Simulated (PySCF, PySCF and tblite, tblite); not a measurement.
# C5H8O3: telling isomers apart by computed NMR, part 2 of 4

PySCF and tblite. Atoms count from 0.

## 5. Averages, isomer A: properties at PBE0/pcSseg-1 in methanol

The job: settings as JSON, then the geometry in Å.

```
{"job": {"study": "conf", "smiles": "CO[C@@H]1OC[C@@H]1C=O", "search": {"seed": 9289, "n_embed": 90, "ff_keep": 18, "window": 2.5, "nmax": 6, "temps": [250, 298.15, 350], "t_ref": 298.15, "order": 0.001}, "level": {"nmr": {"xc": "PBE0", "basis": "pcSseg-1", "solvent": "methanol"}}, "kind": "conf"}, "charge": 0, "multiplicity": 1}
C      2.306983     0.719668    -0.104561
O      0.929695     0.833259     0.205113
C      0.381415    -0.334057     0.693503
O      0.246390    -1.369151    -0.279056
C     -1.178717    -1.322014    -0.214441
C     -1.149208    -0.251965     0.891433
C     -1.766651     1.068774     0.542443
O     -2.508664     1.676135     1.258853
H      2.608809     1.689839    -0.490819
H      2.469019    -0.054538    -0.858645
H      2.885629     0.477641     0.793556
H      0.950646    -0.700453     1.566058
H     -1.615689    -0.993624    -1.161531
H     -1.599509    -2.285155     0.080288
H     -1.489231    -0.587137     1.870714
H     -1.478518     1.441721    -0.455383
```

The log of the run:

```text
conformer  sym    E(xTB)   E(DFT)   G(298.15 K)  weight  dipole/D
    1     C1      0.000    0.000    0.000   0.9614    2.941
    2     C1      2.185    1.777    1.905   0.0386    1.280

mean shielding (ppm) by class
class atoms           250 K   298.15 K      350 K
  0 C  0            130.818     130.85    130.889
  1 O  1            258.779    258.973     259.21
  2 C  2             77.407     77.376     77.339
  3 O  3            268.867    268.852    268.834
  4 C  4            120.135    120.117    120.094
  5 C  5            133.813    133.797    133.778
  6 C  6            -25.912    -25.965     -26.03
  7 O  7           -341.498   -341.695   -341.935
  8 H  8,9,10        28.005     28.008     28.011
  9 H  11            25.966     25.967     25.969
 10 H  12            26.623     26.619     26.614
 11 H  13            26.636     26.636     26.635
 12 H  14            28.132     28.132     28.133
 13 H  15            21.295     21.293      21.29
```

The search (ETKDG and KDG, MMFF94s, GFN2-xTB) embedded 90 structures, kept 3 distinct ones after the force field and 2 after xTB; 2 were carried on (window 2.5 kcal/mol at the search's own energies). Energies: PBE0/pcSseg-1 in methanol with D3(BJ).

The conformers at 298 K:

| no. | group | mirror pair | ΔE xTB | ΔE DFT | ΔG | weight (%) | μ (D) | C0–O1–C2–O3 (°) | C2–C5–C6–O7 (°) | A, B, C (GHz) |
| --- | --- | --- | --- | --- | --- | --- | --- | --- | --- | --- |
| 1 | C1 | no | 0.00 | 0.00 | 0.00 | 96.1 | 2.94 | -71 | -130 | 3.19, 1.61, 1.17 |
| 2 | C1 | no | 2.19 | 1.78 | 1.91 | 3.9 | 1.28 | -172 | -126 | 2.46, 2.11, 1.25 |

Energies in kcal/mol. ΔG holds xTB vibrations and rotation, symmetry numbers and mirror pairs.

Weights (%) by temperature:

| no. | 250 K | 298 K | 350 K |
| --- | --- | --- | --- |
| 1 | 97.8 | 96.1 | 94.2 |
| 2 | 2.2 | 3.9 | 5.8 |

How the weights hang on the way they are made:

```csv
scheme,1,2,mean μ (D)
DFT free energy,96,4,2.88
"DFT energy, symmetry counted",95,5,2.86
DFT energy alone,95,5,2.86
"xTB energy, symmetry counted",98,2,2.90
xTB free energy,98,2,2.91
lowest conformer only,100,0,2.94
equal weights,50,50,2.11
```

Shifts against references run at the same level ($^{1}$H TMS 31.69, $^{17}$O H2O 344.1, $^{13}$C TMS 187.9 ppm of shielding), by class of atoms, at 298 K:

```csv
atoms,environment,no. 1,no. 2,average
C6,aldehyde carbonyl carbon,213.7,217.0,213.8
C2,sp3 carbon bearing two oxygens,110.4,112.3,110.5
C4,sp3 CH2 bonded to O,67.7,68.8,67.7
C0,methyl carbon bonded to O,57.1,55.1,57.0
C5,sp3 CH α to a carbonyl,54.0,55.0,54.1
H15,hydrogen on an aldehyde carbonyl carbon,10.39,10.54,10.40
H11,hydrogen on an sp3 carbon bearing two oxygens,5.73,5.65,5.72
H12,hydrogen on an sp3 CH2 bonded to O,5.06,5.33,5.07
H13,hydrogen on an sp3 CH2 bonded to O,5.05,5.09,5.05
"H8, H9, H10",hydrogen on a methyl carbon bonded to O,3.69,3.53,3.68
H14,hydrogen on an sp3 CH α to a carbonyl,3.56,3.52,3.56
O7,aldehyde oxygen,685.4,697.5,685.8
O1,ether oxygen,85.6,73.7,85.2
O3,ether oxygen,75.2,76.2,75.3
```

Effective distances for nuclear Overhauser effects, ⟨r⁻⁶⟩^(−1/6) over all pairs of two classes (Å): H12···H13 1.79; H11···H14 2.46; H13···H14 2.47; H12···H15 2.54; H8···H11 2.72; H12···H14 3.06; H14···H15 3.09; H11···H13 3.35.

## 6. GFN2-xTB relaxation, isomer B, conformer 1

The job: settings as JSON, then the geometry in Å.

```
{"job": {"xc": "GFN2-xTB", "basis": "xTB", "kind": "relax"}, "charge": 0, "multiplicity": 1}
C      2.497700    -0.672400    -0.563100
O      1.498000    -0.401900     0.416000
C      0.277100     0.138800    -0.062600
O     -0.423300    -0.703900    -1.019200
C     -1.656500    -0.553100    -0.262500
C     -0.920500     0.080300     0.903700
C     -1.438600     1.410300     1.451700
O     -2.601100     1.652200     1.768100
H      3.409300    -0.997800    -0.059700
H      2.698600     0.235800    -1.131500
H      2.148600    -1.468200    -1.232500
H      0.429400     1.130700    -0.505500
H     -2.361300     0.097400    -0.796400
H     -2.126400    -1.514200    -0.061200
H     -0.756200    -0.626300     1.724800
H     -0.682500     2.201200     1.577100
```

The log of the run:

```text
step      E/eV     max force
  0    -732.58738    2.463
  1    -732.64113    3.163
  2    -732.69826    0.498
  3    -732.70999    0.421
  4    -732.74002    0.238
  5    -732.74471    0.201
  6    -732.75332    0.175
  7    -732.75681    0.148
  8    -732.76037    0.112
  9    -732.76247    0.128
 10    -732.76452    0.126
 11    -732.76647    0.109
 12    -732.76864    0.137
 13    -732.77056    0.115
 14    -732.77212    0.104
 15    -732.77332    0.102
 16    -732.77429    0.078
 17    -732.77523    0.087
 18    -732.77646    0.093
 19    -732.77835    0.125
 20    -732.78113    0.171
 21    -732.78464    0.198
 22    -732.78840    0.171
 23    -732.79194    0.156
 24    -732.79506    0.147
 25    -732.79783    0.115
 26    -732.79993    0.097
 27    -732.80167    0.091
 28    -732.80334    0.137
 29    -732.80485    0.113
 30    -732.80566    0.227
 31    -732.80666    0.071
 32    -732.80719    0.066
 33    -732.80790    0.073
 34    -732.80881    0.087
 35    -732.80984    0.081
 36    -732.81091    0.090
 37    -732.81204    0.087
 38    -732.81322    0.096
 39    -732.81446    0.109
 40    -732.81582    0.116
 41    -732.81727    0.119
 42    -732.81860    0.107
 43    -732.81891    0.326
 44    -732.82026    0.068
 45    -732.82080    0.058
 46    -732.82194    0.067
 47    -732.82257    0.073
 48    -732.82340    0.066
 49    -732.82404    0.062
 50    -732.82479    0.082
 51    -732.82563    0.078
 52    -732.82642    0.071
 53    -732.82692    0.056
 54    -732.82718    0.081
 55    -732.82745    0.040
 56    -732.82768    0.032
 57    -732.82768    0.032
 58    -732.82774    0.035
 59    -732.82781    0.020
 60    -732.82784    0.018
 61    -732.82793    0.020
 62    -732.82796    0.019
 63    -732.82800    0.015
 64    -732.82803    0.017
 65    -732.82807    0.021
 66    -732.82810    0.022
 67    -732.82815    0.022
 68    -732.82820    0.022
 69    -732.82826    0.019
 70    -732.82829    0.017
 71    -732.82832    0.011
 72    -732.82834    0.010
 73    -732.82835    0.008
 74    -732.82836    0.006
 75    -732.82837    0.006
 76    -732.82837    0.008
 77    -732.82838    0.008
 78    -732.82839    0.009
 79    -732.82839    0.009
 80    -732.82840    0.010
 81    -732.82841    0.009
 82    -732.82842    0.007
 83    -732.82843    0.007
 84    -732.82844    0.006
 85    -732.82844    0.009
 86    -732.82845    0.008
 87    -732.82846    0.006
 88    -732.82847    0.006
 89    -732.82847    0.005
 90    -732.82847    0.004
 91    -732.82848    0.005
 92    -732.82848    0.005
 93    -732.82848    0.005
 94    -732.82849    0.005
 95    -732.82849    0.007
 96    -732.82850    0.007
 97    -732.82850    0.006
 98    -732.82851    0.004
 99    -732.82851    0.004
```

Gain 0.241 eV; displacement 0.29 Å root mean square.

**GFN2-xTB relaxation, isomer B, conformer 2**

The job: settings as JSON, then the geometry in Å.

```
{"job": {"xc": "GFN2-xTB", "basis": "xTB", "kind": "relax"}, "charge": 0, "multiplicity": 1}
C      2.390600    -0.414700     0.307300
O      1.570600    -0.058800    -0.817900
C      0.185300    -0.400200    -0.737200
O     -0.173800    -1.434100     0.193900
C     -1.276500    -0.639800     0.698300
C     -0.742300     0.601800    -0.023900
C     -1.707800     1.413100    -0.884900
O     -2.777900     1.879900    -0.497600
H      2.456500    -1.502800     0.399500
H      1.971100     0.019000     1.231400
H      3.382900    -0.012000     0.145300
H     -0.180700    -0.677400    -1.740000
H     -2.239700    -1.024200     0.343000
H     -1.280100    -0.581800     1.780200
H     -0.191400     1.273500     0.662600
H     -1.394400     1.567400    -1.914300
```

The log of the run:

```text
step      E/eV     max force
  0    -732.51863    2.468
  1    -732.56426    3.322
  2    -732.63071    0.506
  3    -732.64482    0.401
  4    -732.67068    0.243
  5    -732.67515    0.214
  6    -732.68252    0.131
  7    -732.68455    0.114
  8    -732.68633    0.122
  9    -732.68756    0.106
 10    -732.68917    0.118
 11    -732.69109    0.161
 12    -732.69395    0.163
 13    -732.69805    0.163
 14    -732.70381    0.213
 15    -732.71058    0.240
 16    -732.71761    0.257
 17    -732.72452    0.231
 18    -732.72962    0.192
 19    -732.73412    0.178
 20    -732.73902    0.187
 21    -732.74484    0.230
 22    -732.75007    0.204
 23    -732.75353    0.185
 24    -732.75372    0.212
 25    -732.75727    0.119
 26    -732.75890    0.106
 27    -732.76349    0.127
 28    -732.76584    0.146
 29    -732.76958    0.187
 30    -732.77231    0.190
 31    -732.77611    0.141
 32    -732.77916    0.132
 33    -732.78255    0.132
 34    -732.78484    0.128
 35    -732.78622    0.093
 36    -732.78712    0.100
 37    -732.78785    0.096
 38    -732.78862    0.141
 39    -732.78956    0.134
 40    -732.79058    0.099
 41    -732.79167    0.083
 42    -732.79308    0.092
 43    -732.79459    0.096
 44    -732.79631    0.128
 45    -732.79821    0.143
 46    -732.80023    0.119
 47    -732.80216    0.111
 48    -732.80375    0.108
 49    -732.80487    0.078
 50    -732.80517    0.300
 51    -732.80615    0.079
 52    -732.80678    0.057
 53    -732.80807    0.075
 54    -732.80882    0.080
 55    -732.81016    0.092
 56    -732.81162    0.096
 57    -732.81345    0.109
 58    -732.81489    0.088
 59    -732.81539    0.168
 60    -732.81511    0.182
 61    -732.81581    0.030
 62    -732.81581    0.029
 63    -732.81586    0.027
 64    -732.81594    0.033
 65    -732.81599    0.023
 66    -732.81605    0.024
 67    -732.81611    0.024
 68    -732.81619    0.024
 69    -732.81628    0.028
 70    -732.81638    0.031
 71    -732.81646    0.028
 72    -732.81655    0.024
 73    -732.81664    0.025
 74    -732.81672    0.023
 75    -732.81680    0.023
 76    -732.81689    0.024
 77    -732.81699    0.023
 78    -732.81708    0.023
 79    -732.81716    0.022
 80    -732.81723    0.023
 81    -732.81729    0.023
 82    -732.81737    0.022
 83    -732.81745    0.022
 84    -732.81754    0.025
 85    -732.81764    0.025
 86    -732.81774    0.025
 87    -732.81785    0.028
 88    -732.81796    0.023
 89    -732.81807    0.028
 90    -732.81820    0.031
 91    -732.81835    0.036
 92    -732.81852    0.037
 93    -732.81868    0.039
 94    -732.81883    0.036
 95    -732.81894    0.024
 96    -732.81902    0.022
 97    -732.81909    0.025
 98    -732.81915    0.025
 99    -732.81920    0.019
100    -732.81924    0.017
101    -732.81928    0.019
102    -732.81932    0.019
103    -732.81937    0.018
104    -732.81943    0.017
105    -732.81947    0.018
106    -732.81951    0.020
107    -732.81956    0.016
108    -732.81959    0.018
109    -732.81962    0.011
110    -732.81963    0.008
111    -732.81964    0.008
112    -732.81965    0.007
113    -732.81966    0.006
114    -732.81967    0.006
115    -732.81967    0.005
116    -732.81967    0.006
117    -732.81968    0.005
118    -732.81968    0.006
119    -732.81969    0.007
120    -732.81970    0.008
121    -732.81971    0.010
122    -732.81973    0.012
123    -732.81975    0.013
124    -732.81977    0.010
125    -732.81978    0.008
126    -732.81979    0.006
127    -732.81979    0.004
128    -732.81979    0.004
129    -732.81979    0.004
```

The energy fell by 0.301 eV, and the atoms moved 0.42 Å (root mean square).

## 7. GFN2-xTB relaxation, isomer B, conformer 3

The job: settings as JSON, then the geometry in Å.

```
{"job": {"xc": "GFN2-xTB", "basis": "xTB", "kind": "relax"}, "charge": 0, "multiplicity": 1}
C      2.550000     0.689300     0.316900
O      1.168800     0.831600     0.665500
C      0.249500     0.168700    -0.202300
O      0.329100    -1.271000    -0.166900
C     -0.850100    -1.321400     0.688700
C     -1.217300     0.113900     0.288000
C     -2.296700     0.312500    -0.779700
O     -2.612400     1.385900    -1.286500
H      3.149200     1.259800     1.029800
H      2.706200     1.087200    -0.683300
H      2.840000    -0.359900     0.361100
H      0.341100     0.533600    -1.232900
H     -1.551600    -2.097900     0.373300
H     -0.580700    -1.472600     1.730300
H     -1.407700     0.758500     1.165800
H     -2.825000    -0.609200    -1.072900
```

The log of the run:

```text
step      E/eV     max force
  0    -732.50328    2.587
  1    -732.55995    3.283
  2    -732.62573    0.473
  3    -732.64970    0.605
  4    -732.69427    0.529
  5    -732.70563    0.323
  6    -732.72104    0.346
  7    -732.72837    0.327
  8    -732.73438    0.159
  9    -732.73764    0.138
 10    -732.74117    0.178
 11    -732.74468    0.179
 12    -732.74805    0.135
 13    -732.75041    0.102
 14    -732.75193    0.117
 15    -732.75302    0.095
 16    -732.75391    0.082
 17    -732.75466    0.063
 18    -732.75535    0.075
 19    -732.75610    0.066
 20    -732.75702    0.087
 21    -732.75823    0.100
 22    -732.75982    0.149
 23    -732.76165    0.166
 24    -732.76334    0.116
 25    -732.76468    0.106
 26    -732.76574    0.087
 27    -732.76668    0.078
 28    -732.76754    0.069
 29    -732.76818    0.053
 30    -732.76859    0.044
 31    -732.76893    0.043
 32    -732.76931    0.046
 33    -732.76970    0.055
 34    -732.77004    0.052
 35    -732.77037    0.047
 36    -732.77079    0.054
 37    -732.77136    0.065
 38    -732.77206    0.065
 39    -732.77281    0.065
 40    -732.77350    0.060
 41    -732.77403    0.053
 42    -732.77441    0.039
 43    -732.77441    0.039
 44    -732.77455    0.033
 45    -732.77485    0.040
 46    -732.77498    0.057
 47    -732.77521    0.046
 48    -732.77557    0.043
 49    -732.77572    0.041
 50    -732.77598    0.040
 51    -732.77622    0.038
 52    -732.77650    0.036
 53    -732.77678    0.037
 54    -732.77706    0.043
 55    -732.77730    0.042
 56    -732.77753    0.036
 57    -732.77775    0.037
 58    -732.77796    0.035
 59    -732.77813    0.034
 60    -732.77828    0.034
 61    -732.77844    0.036
 62    -732.77867    0.046
 63    -732.77896    0.049
 64    -732.77927    0.047
 65    -732.77956    0.043
 66    -732.77982    0.045
 67    -732.78004    0.044
 68    -732.78020    0.036
 69    -732.78032    0.029
 70    -732.78042    0.027
 71    -732.78055    0.030
 72    -732.78068    0.037
 73    -732.78080    0.039
 74    -732.78093    0.036
 75    -732.78110    0.033
 76    -732.78132    0.040
 77    -732.78164    0.049
 78    -732.78208    0.067
 79    -732.78271    0.092
 80    -732.78359    0.122
 81    -732.78474    0.142
 82    -732.78593    0.092
 83    -732.78478    0.488
 84    -732.78699    0.160
 85    -732.78752    0.050
 86    -732.78794    0.082
 87    -732.78846    0.181
 88    -732.78902    0.073
 89    -732.78965    0.063
 90    -732.79024    0.076
 91    -732.79055    0.067
 92    -732.79077    0.075
 93    -732.79101    0.037
 94    -732.79131    0.036
 95    -732.79145    0.035
 96    -732.79172    0.030
 97    -732.79190    0.032
 98    -732.79205    0.025
 99    -732.79215    0.028
100    -732.79227    0.030
101    -732.79241    0.027
102    -732.79258    0.039
103    -732.79273    0.030
104    -732.79289    0.028
105    -732.79307    0.028
106    -732.79324    0.030
107    -732.79336    0.026
108    -732.79344    0.025
109    -732.79351    0.017
110    -732.79358    0.032
111    -732.79367    0.026
112    -732.79379    0.028
113    -732.79393    0.035
114    -732.79412    0.041
115    -732.79433    0.058
116    -732.79450    0.061
117    -732.79463    0.051
118    -732.79477    0.038
119    -732.79492    0.032
120    -732.79511    0.038
121    -732.79532    0.036
122    -732.79550    0.030
123    -732.79561    0.026
124    -732.79570    0.023
125    -732.79581    0.049
126    -732.79592    0.029
127    -732.79604    0.048
128    -732.79615    0.036
129    -732.79625    0.027
130    -732.79637    0.033
131    -732.79658    0.037
132    -732.79676    0.029
133    -732.79688    0.047
134    -732.79656    0.236
135    -732.79702    0.023
136    -732.79708    0.021
137    -732.79728    0.051
138    -732.79730    0.011
139    -732.79733    0.009
140    -732.79735    0.009
141    -732.79736    0.006
142    -732.79737    0.006
143    -732.79737    0.012
144    -732.79738    0.009
145    -732.79738    0.006
146    -732.79739    0.004
```

The energy fell by 0.294 eV, and the atoms moved 0.35 Å (root mean square).

## 8. Shieldings, isomer B, conformer 1: PBE0/pcSseg-1 in methanol

The job: settings as JSON, then the geometry in Å.

```
{"job": {"xc": "PBE0", "basis": "pcSseg-1", "solvent": "methanol", "kind": "nmr", "pop": false}, "charge": 0, "multiplicity": 1}
C      2.413219    -0.647170    -0.590942
O      1.386598    -0.528237     0.377614
C      0.272057     0.141822    -0.080409
O     -0.501109    -0.569925    -1.039376
C     -1.637343    -0.646956    -0.170748
C     -0.887811     0.103715     0.934835
C     -1.419833     1.438284     1.353366
O     -2.498770     1.874336     1.074140
H      3.212279    -1.209409    -0.114378
H      2.776888     0.341838    -0.890840
H      2.049593    -1.180857    -1.472304
H      0.544361     1.140843    -0.468608
H     -2.491321    -0.100480    -0.578165
H     -1.912888    -1.679654     0.049270
H     -0.619813    -0.489781     1.809218
H     -0.693705     2.020573     1.954405
```

The log of the run:

```text
coarse grid: 13648 points
cycle   1  E = -420.1969103740  dE =  1.350e+00  |g| = 9.900e-01  |ddm| = 3.497e+00
cycle   2  E = -419.8453920938  dE =  3.515e-01  |g| = 1.700e+00  |ddm| = 1.880e+00
cycle   3  E = -420.3681240896  dE = -5.227e-01  |g| = 1.810e-01  |ddm| = 1.351e+00
cycle   4  E = -420.3733915496  dE = -5.267e-03  |g| = 8.266e-02  |ddm| = 1.672e-01
cycle   5  E = -420.3745227633  dE = -1.131e-03  |g| = 1.402e-02  |ddm| = 5.442e-02
cycle   6  E = -420.3745601875  dE = -3.742e-05  |g| = 5.039e-03  |ddm| = 1.326e-02
cycle   7  E = -420.3745650236  dE = -4.836e-06  |g| = 1.132e-03  |ddm| = 3.669e-03
final grid: 132640 points
cycle   8  E = -420.4553893433  dE = -1.436e-05  |g| = 1.691e-02  |ddm| = 2.801e-02
cycle   9  E = -420.4553042860  dE =  8.506e-05  |g| = 2.772e-02  |ddm| = 2.639e-02
cycle  10  E = -420.4554392873  dE = -1.350e-04  |g| = 2.641e-03  |ddm| = 1.735e-02
cycle  11  E = -420.4554405678  dE = -1.280e-06  |g| = 3.315e-04  |ddm| = 1.648e-03
cycle  12  E = -420.4554405854  dE = -1.758e-08  |g| = 1.294e-04  |ddm| = 3.227e-04
cycle  13  E = -420.4554405887  dE = -3.375e-09  |g| = 2.276e-05  |ddm| = 9.930e-05
cycle  14  E = -420.4554405888  dE = -7.503e-11  |g| = 1.201e-05  |ddm| = 2.420e-05
converged SCF energy = -420.4554405888

GIAO shielding tensors (ppm)
atom      isotropic    diamagn.    paramagn.     s11        s22        s33       span
  0 C      130.833     244.933    -114.100     96.678    111.719    184.102     87.423
  1 O      252.670     399.208    -146.537    188.454    263.628    305.929    117.475
  2 C       79.274     244.962    -165.688     54.865     85.786     97.170     42.305
  3 O      275.655     400.776    -125.122    198.964    269.013    358.988    160.023
  4 C      121.983     247.031    -125.049     88.847    101.718    175.383     86.536
  5 C      128.960     255.007    -126.048    113.313    133.565    140.000     26.687
  6 C      -21.343     247.349    -268.693   -113.104    -50.349     99.424    212.528
  7 O     -308.951     398.451    -707.403   -903.691   -411.658    388.495   1292.185
  8 H       27.782      28.030      -0.248     23.973     25.600     33.773      9.800
  9 H       28.305      28.743      -0.437     24.608     25.942     34.366      9.758
 10 H       27.929      29.470      -1.542     23.366     26.681     33.740     10.375
 11 H       26.103      31.804      -5.701     22.695     27.151     28.464      5.769
 12 H       26.549      30.365      -3.816     23.666     24.953     31.027      7.361
 13 H       27.063      29.666      -2.603     24.003     24.890     32.297      8.294
 14 H       27.855      31.458      -3.604     26.193     26.531     30.840      4.647
 15 H       21.542      27.331      -5.789     18.959     20.335     25.330      6.371
```

Wall time 17 s (1 thread of Intel Xeon 6975P-C, shared host); peak memory 0.91 GiB.

This run: HOMO -7.66 eV, LUMO -0.82 eV; dipole 2.97 D.

(Part 2 of 4 ends here.)
